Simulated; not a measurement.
# SrMg6GeTe, relaxed, part 2 of 2

Wanted: the geometry at rest of SrMg6GeTe (a borrowed structure type, volume estimated), relaxing cell and atoms, and its electronic structure there.

DFT, PBEsol, no spin polarisation, plane waves, PAW. Relaxing cell and atoms. Earlier steps stand in the parts before.

### 7 Results

The summary covers parts 1 to 2.

| quantity | value |
| --- | --- |
| moves | 13 |
| energy gained | 2805.3 meV/atom |
| largest move | 1.07 Å (Mg) |
| space group (0.01 Å), before / after | P312 / P-6m2 |
| cell | a = 7.100 Å, b = 7.100 Å, c = 6.602 Å, α = 90.00°, β = 90.00°, γ = 60.00° |
| volume | 32.03 Å³/atom (+75.4 %) |
| pressure at the end | 0.02 GPa |
| formation energy (elements from separate runs) | 0.00 eV/atom |
| character | metal |
| density of states, mean within 0.25 eV of the Fermi level | 3.8 per eV per cell |
| Bader charges | Sr +1.05, Mg +0.61, Ge -2.77, Te -1.94 e |

The volume grew by 75.4 %, and the largest move of an atom is 1.07 Å apart from the change of the cell; the energy fell by 2805.3 meV per atom. The shape changed more than that tells: the edges moved by +26, +26, +10 %. Within 0.01 Å the space group went from P312 to P-6m2. It is a metal; within 0.25 eV of the Fermi level the density of states averages 3.8 per eV per cell. By Bader's partition Sr gives up most (+1.05 e) and Ge takes most (-2.77 e). Set against separate runs on the elements (Sr fcc, Mg hcp, Ge diamond, Te trigonal tellurium), it forms at 0.00 eV per atom, too near zero to call.

The run behind this (9 atoms in its input) took 10 min of wall time on 2 threads of Arm Neoverse N1, with a peak memory of 0.77 GiB. Launch command: `dft run input.yaml --threads 2 --pin off --max-ram 2560MiB --backend cpu --events-out ev --progress --plain --runs-dir out`. The host was shared, and the program was a development build.
